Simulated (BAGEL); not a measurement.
# C4H7 (cyclobutyl radical): UHF/STO-3G (density fitting with qzvpp-jkfit)

Aim: the electronic atomisation energy of C4H7 (cyclobutyl radical) at UHF/STO-3G (density fitting with qzvpp-jkfit), from 3 runs. 

The results are computed with BAGEL 1.2.2.

8 further runs of the same task are left out: 2 that didn't finish, 6 set aside as unsound or not needed.

## Step 1: The molecule

C4H7 has 11 atoms, charge 0, and is taken as a doublet. SMILES: `[CH]1CCC1`. Geometry: relaxed at PBE0-D4/def2-TZVP.

Bond lengths: C1–C2 1.493 Å, C2–C3 1.552 Å, C1–C4 1.493 Å, C3–C4 1.552 Å, C1–H5 1.083 Å, C2–H6 1.097 Å, C2–H7 1.098 Å, C3–H8 1.090 Å, C3–H9 1.090 Å, C4–H10 1.098 Å, C4–H11 1.097 Å. Some angles: C1–C2–C3 87.8°, C2–C1–C4 94.5°, C2–C3–C4 89.8°, C1–C4–C3 87.8°, C1–C2–H6 115.9°, C1–C2–H7 115.7°, C3–C2–H6 115.1°, C3–C2–H7 114.9°, C2–C1–H5 132.8°, C4–C1–H5 132.8°.

## Step 2: A single-point energy at UHF/STO-3G (density fitting with qzvpp-jkfit)

Contents of input.json:

```json
{ "bagel" : [

{
  "title" : "molecule",
  "basis" : "sto-3g",
  "df_basis" : "qzvpp-jkfit",
  "angstrom" : "true",
  "geometry" : [
    { "atom" : "C", "xyz" : [   -0.334000,    0.671100,   -0.857500 ] },
    { "atom" : "C", "xyz" : [   -0.005200,    0.938800,    0.573800 ] },
    { "atom" : "C", "xyz" : [    0.284100,   -0.578000,    0.730100 ] },
    { "atom" : "C", "xyz" : [   -0.057900,   -0.793200,   -0.768300 ] },
    { "atom" : "H", "xyz" : [   -0.643200,    1.312600,   -1.673200 ] },
    { "atom" : "H", "xyz" : [   -0.827300,    1.322400,    1.191300 ] },
    { "atom" : "H", "xyz" : [    0.856800,    1.594900,    0.749900 ] },
    { "atom" : "H", "xyz" : [   -0.382800,   -1.093600,    1.421600 ] },
    { "atom" : "H", "xyz" : [    1.313300,   -0.817400,    0.998700 ] },
    { "atom" : "H", "xyz" : [    0.773100,   -1.159600,   -1.384700 ] },
    { "atom" : "H", "xyz" : [   -0.911700,   -1.455000,   -0.961000 ] }
  ]
},
{ "title" : "uhf", "nopen" : 1 },
{ "title" : "print", "file" : "orbitals.molden", "orbitals" : "true" }

]}
```

Command:

```
$ BAGEL_NUM_THREADS=1 BAGEL input.json > input.out
```

Output:

```text
* using 1 threads per process

  ===============================================================
  ===============================================================

  *** Geometry ***

  { "atom" : "C", "xyz" : [     -0.631169,      1.268195,     -1.620440 ] },
  { "atom" : "C", "xyz" : [     -0.009827,      1.774075,      1.084325 ] },
  { "atom" : "C", "xyz" : [      0.536871,     -1.092262,      1.379689 ] },
  { "atom" : "C", "xyz" : [     -0.109415,     -1.498931,     -1.451877 ] },
  { "atom" : "H", "xyz" : [     -1.215472,      2.480455,     -3.161890 ] },
  { "atom" : "H", "xyz" : [     -1.563370,      2.498974,      2.251231 ] },
  { "atom" : "H", "xyz" : [      1.619117,      3.013924,      1.417106 ] },
  { "atom" : "H", "xyz" : [     -0.723387,     -2.066604,      2.686435 ] },
  { "atom" : "H", "xyz" : [      2.481777,     -1.544662,      1.887269 ] },
  { "atom" : "H", "xyz" : [      1.460947,     -2.191326,     -2.616704 ] },
  { "atom" : "H", "xyz" : [     -1.722863,     -2.749552,     -1.816027 ] },

  Number of auxiliary basis functions:      426

  Since a DF basis is specified, we compute 2- and 3-index integrals:
    o Being stored without compression. Storage requirement is 0.002 GB

  Number of basis functions:       27
  Number of electrons      :       31

    * METHOD: MOLECULE                             0.13

  *** Open-shell HF ***

  === Nuclear Repulsion ===
   119.3771760498

      * DIIS with orbital gradients will be used.

  === UHF iteration (sto-3g) ===
      0       -153.58969056          0.01845023           0.02
      1       -153.62697691          0.00520563           0.02
      2       -153.63092449          0.00154098           0.02
      3       -153.63172664          0.00027491           0.02
      4       -153.63187148          0.00005724           0.02
      5       -153.63194478          0.00001007           0.02
      6       -153.63196006          0.00000486           0.02
      7       -153.63196860          0.00000327           0.02
      8       -153.63197505          0.00000132           0.02
      9       -153.63197539          0.00000054           0.02
     10       -153.63197546          0.00000014           0.02
     11       -153.63197547          0.00000003           0.02
     12       -153.63197547          0.00000001           0.02
     13       -153.63197547          0.00000000           0.02
    * SCF iteration converged.

    * S^2 (UHF) is 0.7689

    * Permanent dipole moment:
           (   -0.008576,     0.011898,    -0.015004) a.u.

    * METHOD: UHF                                  0.33

    * METHOD: PRINT                                0.00

  ===============================================================
```

Run time: 0.58 s. Hardware: 1 thread of Arm Neoverse V1, shared host.

## Step 3: The C atom, same level

Contents of calc.json:

```json
{ "bagel" : [

{
  "title" : "molecule",
  "basis" : "sto-3g",
  "df_basis" : "qzvpp-jkfit",
  "angstrom" : true,
  "geometry" : [
    { "atom" : "C", "xyz" : [       0.000000,       0.000000,       0.000000 ] }
  ]
},

{ "title" : "uhf", "nopen" : 2 },

{ "title" : "print", "file" : "orbitals.molden", "orbitals" : true }

]}
```

Run the same way, it converges to -37.19852 Eh (log not shown).

## Step 4: The H atom

Contents of input.json:

```json
{ "bagel" : [

{
  "title" : "molecule",
  "basis" : "sto-3g",
  "df_basis" : "qzvpp-jkfit",
  "angstrom" : "true",
  "geometry" : [
    { "atom" : "H", "xyz" : [       0.000000,       0.000000,       0.000000 ] }
  ]
},

{
  "title" : "uhf",
  "nopen" : 1
},

{
  "title" : "print",
  "file" : "orbitals.molden",
  "orbitals" : "true"
}

]}
```

Run the same way, it converges to -0.46658 Eh (log not shown).

## Step 5: What came out

Level: UHF/STO-3G (density fitting with qzvpp-jkfit).

| quantity | value |
| --- | --- |
| molecule: total energy | -153.63198 Eh |
| molecule: dipole moment | 0.05 D |
| molecule: ⟨S²⟩ | 0.769 |
| C atom: total energy | -37.19852 Eh |
| C atom: dipole moment | 0.00 D |
| C atom: ⟨S²⟩ | 2.000 |
| H atom: total energy | -0.46658 Eh |
| H atom: dipole moment | 0.00 D |
| H atom: ⟨S²⟩ | 0.750 |
| electronic atomisation energy | 42.771 eV |

**Reading.** Taking the molecule apart into free atoms costs 42.77 eV (986 kcal/mol), before zero-point energy and without spin-orbit coupling. Hartree–Fock lacks the correlation of the bonding pairs, which as a rule makes this value much too low; in minimal bases other errors can mask that. In a minimal basis such a difference can be off by several eV, whatever the method.
